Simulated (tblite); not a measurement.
# C₆H₁₈F₆O₆Si₆: electronic excitations, NMR shifts

Computed with tblite 0.8.0 and PySCF 2.14.0 and routines of our own; the level stands in each step. Atoms count from 0.

## 1. The starting structure

42 atoms, charge 0, multiplicity 1; geometry from: force field, distance geometry or constructed start.

## 2. Relaxing the molecule with GFN2-xTB

The job: settings as JSON, then the geometry in Å.

```
{"job": {"kind": "relax", "xc": "GFN2-xTB", "basis": "xTB"}, "charge": 0, "multiplicity": 1}
C     -2.282300     3.539800     1.013800
Si    -1.360400     2.075800     0.377800
F     -1.000100     1.138300     1.644500
O      0.074200     2.474800    -0.346100
Si     1.589700     2.925700     0.139500
C      2.609000     3.547100    -1.282600
F      1.403000     4.161900     1.144200
O      2.310300     1.707800     0.981100
Si     3.158200     0.317500     0.694000
C      3.681700    -0.518700     2.260500
F      4.495600     0.761500    -0.072500
O      2.326100    -0.656400    -0.349200
Si     1.410400    -2.026400    -0.327800
C      1.641900    -3.030800    -1.876400
F      1.916200    -2.919300     0.897800
O     -0.164400    -1.640400    -0.031900
Si    -1.598200    -2.418500     0.203200
C     -1.583400    -3.558600     1.662600
F     -1.857800    -3.318200    -1.099600
O     -2.822700    -1.317400     0.276700
Si    -3.388800    -0.027600    -0.591000
C     -4.011500    -0.509200    -2.271300
F     -4.630800     0.585400     0.217800
O     -2.242000     1.149400    -0.671600
H     -1.690300     4.109200     1.739100
H     -3.219200     3.237300     1.515800
H     -2.553000     4.222400     0.198600
H      2.126500     4.398300    -1.767900
H      2.760100     2.768700    -2.035900
H      3.599900     3.876700    -0.935700
H      2.824000    -0.832100     2.850800
H      4.284200     0.155600     2.878400
H      4.287300    -1.405400     2.045400
H      2.696100    -3.281000    -2.023900
H      1.080500    -3.966800    -1.824800
H      1.293900    -2.478900    -2.757500
H     -1.391600    -3.002900     2.584700
H     -0.805200    -4.317300     1.560800
H     -2.541700    -4.071900     1.773100
H     -4.434300     0.357300    -2.793600
H     -4.795300    -1.271900    -2.192300
H     -3.199900    -0.924900    -2.885900
```

Run with:

```sh
OMP_NUM_THREADS=2 python large_run.py task.json out
```

The driver reads the jobs from task.json and runs them one after another.

**Question.** How long does this first job take on 2 threads of Arm Neoverse V2, shared host, and how much memory does it need?

About 7.2 s, with a peak of 0.19 GiB.
